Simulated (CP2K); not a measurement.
# AlGeNH4O (SMILES [NH2][GeH]1[O][AlH]1) at PBE0/TZV2P-MOLOPT-PBE0-GTH (core potential)

What is the energy change on altering one bond length of AlGeNH4O at PBE0/TZV2P-MOLOPT-PBE0-GTH (core potential)? 

The results are computed with CP2K 2026.2.

2 further runs of the same task are left out: 1 that didn't finish, 1 set aside as unsound or not needed.

**1. The molecule**

AlGeNH4O has 8 atoms, charge 0, and is taken as a singlet. SMILES: `[NH2][GeH]1[O][AlH]1`. Geometry: relaxed at PBE0-D4/def2-TZVP. This is one conformer, not always the lowest.

Bond lengths: N1–Ge2 1.822 Å, Ge2–O3 1.896 Å, Ge2–Al4 2.331 Å, O3–Al4 1.699 Å, N1–H5 1.009 Å, N1–H6 1.008 Å, Ge2–H7 1.543 Å, Al4–H8 1.577 Å. Some angles: N1–Ge2–O3 114.7°, N1–Ge2–Al4 126.9°, O3–Ge2–Al4 46.0°, Ge2–O3–Al4 80.7°, Ge2–Al4–O3 53.4°, N1–Ge2–H7 103.9°, O3–Ge2–H7 108.8°, Al4–Ge2–H7 128.4°, Ge2–N1–H5 116.8°, Ge2–N1–H6 117.5°.

**2. A single-point energy at PBE0/TZV2P-MOLOPT-PBE0-GTH (core potential)**

Input file mol.inp:

```
&GLOBAL
 PROJECT mol
 RUN_TYPE ENERGY
 PRINT_LEVEL MEDIUM
&END GLOBAL
&FORCE_EVAL
 METHOD QUICKSTEP
 &DFT
  BASIS_SET_FILE_NAME BASIS_MOLOPT_UZH
  BASIS_SET_FILE_NAME BASIS_ADMM_UZH
  POTENTIAL_FILE_NAME POTENTIAL_UZH
  CHARGE 0
  MULTIPLICITY 1
  # Quickstep
  &QS
   METHOD GPW
   EPS_DEFAULT 1.0E-10
  &END QS
  &MGRID
   CUTOFF 400
   REL_CUTOFF 50
   NGRIDS 4
  &END MGRID
  &POISSON
   PERIODIC NONE
   POISSON_SOLVER MULTIPOLE
  &END POISSON
  # SCF settings
  &SCF
   SCF_GUESS ATOMIC
   EPS_SCF 1.0E-06
   MAX_SCF 30
   &OT ON
    MINIMIZER DIIS
    PRECONDITIONER FULL_ALL
   &END OT
   &OUTER_SCF
    EPS_SCF 1.0E-06
    MAX_SCF 5
   &END OUTER_SCF
  &END SCF
  &XC
   &XC_FUNCTIONAL
    &PBE
     SCALE_X 0.75
     SCALE_C 1.0
    &END PBE
   &END XC_FUNCTIONAL
   # exact exchange
   &HF
    FRACTION 0.25
    &SCREENING
     EPS_SCHWARZ 1.0E-09
     SCREEN_ON_INITIAL_P F
    &END SCREENING
    &INTERACTION_POTENTIAL
     POTENTIAL_TYPE COULOMB
    &END INTERACTION_POTENTIAL
    &MEMORY
     MAX_MEMORY 1050
    &END MEMORY
   &END HF
  &END XC
  &AUXILIARY_DENSITY_MATRIX_METHOD
   ADMM_TYPE ADMMS
   EXCH_CORRECTION_FUNC PBEX
  &END AUXILIARY_DENSITY_MATRIX_METHOD
  # extra output
  &PRINT
   &MOMENTS
    PERIODIC F
    REFERENCE COM
    MAX_MOMENT 1
   &END MOMENTS
   &MO_CUBES
    NLUMO 3
    NHOMO -1
    WRITE_CUBE F
   &END MO_CUBES
   &HIRSHFELD OFF
   &END HIRSHFELD
  &END PRINT
 &END DFT
 # structure
 &SUBSYS
  # vacuum box
  &CELL
   ABC [angstrom] 9.9 12.5 10.2
   PERIODIC NONE
  &END CELL
  &COORD
   N     -1.000700     1.330400     0.514400
   Ge     0.239100     0.000100     0.626900
   O      1.177500    -0.346000    -0.983500
   Al     0.431500    -1.856900    -0.769100
   H     -0.662600     2.276400     0.611900
   H     -1.682100     1.271200    -0.226100
   H      1.237900     0.511900     1.685400
   H      0.351700    -3.244100    -1.515600
  &END COORD
  &TOPOLOGY
   &CENTER_COORDINATES
   &END CENTER_COORDINATES
  &END TOPOLOGY
  &KIND N
   BASIS_SET ORB TZV2P-MOLOPT-PBE0-GTH-q5
   BASIS_SET AUX_FIT admm-tzp-q5
   POTENTIAL GTH-PBE0-q5
  &END KIND
  &KIND Ge
   BASIS_SET ORB TZV2P-MOLOPT-PBE0-GTH-q4
   BASIS_SET AUX_FIT admm-tzp-q4
   POTENTIAL GTH-PBE0-q4
  &END KIND
  &KIND O
   BASIS_SET ORB TZV2P-MOLOPT-PBE0-GTH-q6
   BASIS_SET AUX_FIT admm-tzp-q6
   POTENTIAL GTH-PBE0-q6
  &END KIND
  &KIND Al
   BASIS_SET ORB TZV2P-MOLOPT-PBE0-GTH-q3
   BASIS_SET AUX_FIT admm-tzp-q3
   POTENTIAL GTH-PBE0-q3
  &END KIND
  &KIND H
   BASIS_SET ORB TZV2P-MOLOPT-PBE0-GTH-q1
   BASIS_SET AUX_FIT admm-tzp-q1
   POTENTIAL GTH-PBE0-q1
  &END KIND
 &END SUBSYS
&END FORCE_EVAL
```

Run with:

```sh
OMP_NUM_THREADS=1 cp2k.psmp -i mol.inp -o mol.out
```

Standard output:

```text
CP2K| version string:                                       CP2K version 2026.2
[...]
 GLOBAL| Method name                                                        CP2K
[...]
 GLOBAL| Run type                                                         ENERGY
[...]
 DFT| Spin restricted Kohn-Sham (RKS) calculation                            RKS
 DFT| Multiplicity                                                             1
[...]
 DFT| Charge                                                                   0
[...]
 FUNCTIONAL| PBE:
 QS| Method:                                                                 GPW
[...]
 QS| Density cutoff [a.u.]:                                                200.0
[...]
 QS| Relative density cutoff [a.u.]:                                        25.0
[...]
                             - Atoms:                                          8
[...]
                             - Spherical basis functions:                    172
[...]
 Number of electrons:                                                         22
[...]
     1 OT DIIS     0.15E+00   10.2     0.14113216       -31.9136459499 -3.19E+01
[...]
    28 OT DIIS     0.15E+00    5.7     0.00000100       -34.2715076783 -4.87E-10
  *** SCF run converged in    28 steps ***
[...]
  Overlap energy of the core charge distribution:               0.00000071924179
  Self energy of the core charge distribution:                -85.59358269898534
  Core Hamiltonian energy:                                     24.13898705140445
  Hartree energy:                                              36.54405793688233
  Exchange-correlation energy:                                 -7.21969917092890
  Hartree-Fock Exchange energy:                                -2.14127151591618
  Total energy:                                               -34.27150767830184
[...]
                     Mulliken Population Analysis
 #  Atom  Element  Kind  Atomic population                           Net charge
       1     N        1          5.440360                             -0.440360
       2     Ge       2          3.650152                              0.349848
       3     O        3          6.621476                             -0.621476
       4     Al       4          2.381911                              0.618089
       5     H        5          0.904303                              0.095697
       6     H        5          0.907847                              0.092153
       7     H        5          1.029427                             -0.029427
       8     H        5          1.064525                             -0.064525
 # Total charge                             22.000000                  0.000000
[...]
  Dipole moment [Debye]
    X= -0.1067340E+01 Y= -0.1060343E+01 Z= -0.8581242E-01  Total=      1.5069528
[...]
 HOMO - LUMO gap [eV] :    4.897261
 ENERGY| Total FORCE_EVAL ( QS ) energy [hartree]            -34.271507678301838
[...]
```

Run time: 3 min. Hardware: 1 thread of Intel Xeon at 2.70GHz, shared host; peak memory 1.2 GiB.

**3. The distorted shape at the same level**

Input file gas.inp:

```
&GLOBAL
  PROJECT_NAME gas
  RUN_TYPE ENERGY
  PRINT_LEVEL MEDIUM
&END GLOBAL
&FORCE_EVAL
  METHOD QUICKSTEP
  &DFT
    BASIS_SET_FILE_NAME BASIS_MOLOPT_UZH
    BASIS_SET_FILE_NAME BASIS_ADMM_UZH
    POTENTIAL_FILE_NAME POTENTIAL_UZH
    &QS
      METHOD GPW
      EPS_DEFAULT 1.0E-10
    &END QS
    &MGRID
      CUTOFF 400
      REL_CUTOFF 50
      NGRIDS 4
    &END MGRID
    &POISSON
      PERIODIC NONE
      POISSON_SOLVER MULTIPOLE
    &END POISSON
    &SCF
      SCF_GUESS ATOMIC
      EPS_SCF 1.0E-06
      MAX_SCF 80
      ADDED_MOS 10
      &DIAGONALIZATION
        ALGORITHM STANDARD
      &END DIAGONALIZATION
      &MIXING
        METHOD DIRECT_P_MIXING
        ALPHA 0.4
      &END MIXING
    &END SCF
    &XC
      &XC_FUNCTIONAL
        &PBE
          SCALE_X 0.75
          SCALE_C 1.0
        &END PBE
      &END XC_FUNCTIONAL
      &HF
        FRACTION 0.25
        &SCREENING
          EPS_SCHWARZ 1.0E-09
        &END SCREENING
        &MEMORY
          MAX_MEMORY 1050
        &END MEMORY
      &END HF
    &END XC
    &AUXILIARY_DENSITY_MATRIX_METHOD
      ADMM_TYPE ADMMS
      EXCH_CORRECTION_FUNC PBEX
    &END AUXILIARY_DENSITY_MATRIX_METHOD
    &PRINT
      &MOMENTS
        PERIODIC F
        REFERENCE COM
        MAX_MOMENT 1
      &END MOMENTS
      &MO ON
        ENERGIES T
        OCCUPATION_NUMBERS T
        NDIGITS 6
        &EACH
          QS_SCF 0
        &END EACH
        ADD_LAST NUMERIC
      &END MO
      &HIRSHFELD OFF
      &END HIRSHFELD
    &END PRINT
  &END DFT
  &SUBSYS
    &CELL
      ABC 9.9 13 10.2
      PERIODIC NONE
    &END CELL
    &COORD
      N     -1.169755     0.857386     0.465649
      Ge     0.070045    -0.472914     0.578149
      O      1.008445    -0.819014    -1.032251
      Al     0.262445    -2.329914    -0.817851
      H     -0.662600     2.276400     0.611900
      H     -1.851155     0.798186    -0.274851
      H      1.068845     0.038886     1.636649
      H      0.182645    -3.717114    -1.564351
    &END COORD
    &TOPOLOGY
      &CENTER_COORDINATES
      &END CENTER_COORDINATES
    &END TOPOLOGY
    &KIND N
      BASIS_SET ORB TZV2P-MOLOPT-PBE0-GTH-q5
      BASIS_SET AUX_FIT admm-tzp-q5
      POTENTIAL GTH-PBE0-q5
    &END KIND
    &KIND Ge
      BASIS_SET ORB TZV2P-MOLOPT-PBE0-GTH-q4
      BASIS_SET AUX_FIT admm-tzp-q4
      POTENTIAL GTH-PBE0-q4
    &END KIND
    &KIND O
      BASIS_SET ORB TZV2P-MOLOPT-PBE0-GTH-q6
      BASIS_SET AUX_FIT admm-tzp-q6
      POTENTIAL GTH-PBE0-q6
    &END KIND
    &KIND Al
      BASIS_SET ORB TZV2P-MOLOPT-PBE0-GTH-q3
      BASIS_SET AUX_FIT admm-tzp-q3
      POTENTIAL GTH-PBE0-q3
    &END KIND
    &KIND H
      BASIS_SET ORB TZV2P-MOLOPT-PBE0-GTH-q1
      BASIS_SET AUX_FIT admm-tzp-q1
      POTENTIAL GTH-PBE0-q1
    &END KIND
  &END SUBSYS
&END FORCE_EVAL
```

Run with:

```sh
OMP_NUM_THREADS=1 cp2k.psmp gas.inp > gas.out
```

Standard output (excerpt; [...] marks lines left out):

```text
CP2K| version string:                                       CP2K version 2026.2
[...]
 GLOBAL| Method name                                                        CP2K
[...]
 GLOBAL| Run type                                                         ENERGY
[...]
 DFT| Spin restricted Kohn-Sham (RKS) calculation                            RKS
 DFT| Multiplicity                                                             1
[...]
 DFT| Charge                                                                   0
[...]
 FUNCTIONAL| PBE:
 QS| Method:                                                                 GPW
[...]
 QS| Density cutoff [a.u.]:                                                200.0
[...]
 QS| Relative density cutoff [a.u.]:                                        25.0
[...]
                             - Atoms:                                          8
[...]
                             - Spherical basis functions:                    172
[...]
 Number of electrons:                                                         22
[...]
     1 P_Mix/Diag. 0.40E+00   17.5     1.92745732       -32.0605862214 -3.21E+01
[...]
    19 DIIS/Diag.  0.23E-06   12.2     0.00000032       -34.1863037141 -1.02E-12
  *** SCF run converged in    19 steps ***
[...]
  Overlap energy of the core charge distribution:               0.00000061138560
  Self energy of the core charge distribution:                -85.59358269898534
  Core Hamiltonian energy:                                     23.75657512375646
  Hartree energy:                                              36.86068148293587
  Exchange-correlation energy:                                 -7.11103546849092
  Hartree-Fock Exchange energy:                                -2.09894276471618
  Total energy:                                               -34.18630371411452
[...]
                     Mulliken Population Analysis
 #  Atom  Element  Kind  Atomic population                           Net charge
       1     N        1          5.578377                             -0.578377
       2     Ge       2          3.623907                              0.376093
       3     O        3          6.616269                             -0.616269
[...]
  Dipole moment [Debye]
    X= -0.8879159E+00 Y= -0.1200799E+01 Z= -0.9814919E-01  Total=      1.4966449
 ENERGY| Total FORCE_EVAL ( QS ) energy [hartree]            -34.186303714114516
[...]
```

It took 3.2 min on 1 thread of Intel Xeon at 2.70GHz, shared host; peak memory 1.2 GiB.

**4. Results**

Level: PBE0/TZV2P-MOLOPT-PBE0-GTH (core potential).

| quantity | value |
| --- | --- |
| first shape: total energy | -34.27151 Eh |
| first shape: dipole moment | 1.51 D |
| first shape: HOMO energy | -6.30 eV |
| first shape: LUMO energy | -1.41 eV |
| first shape: HOMO–LUMO gap | 4.90 eV |
| distorted shape: total energy | -34.18630 Eh |
| distorted shape: dipole moment | 1.50 D |
| distorted shape: HOMO energy | -6.34 eV |
| distorted shape: LUMO energy | -1.68 eV |
| distorted shape: HOMO–LUMO gap | 4.66 eV |
| energy change with the N1–H5 bond stretched from 1.009 to 1.514 Å | 2.319 eV |

In words: With the N1–H5 bond stretched from 1.009 to 1.514 Å the energy rises by 2.32 eV (224 kJ/mol).
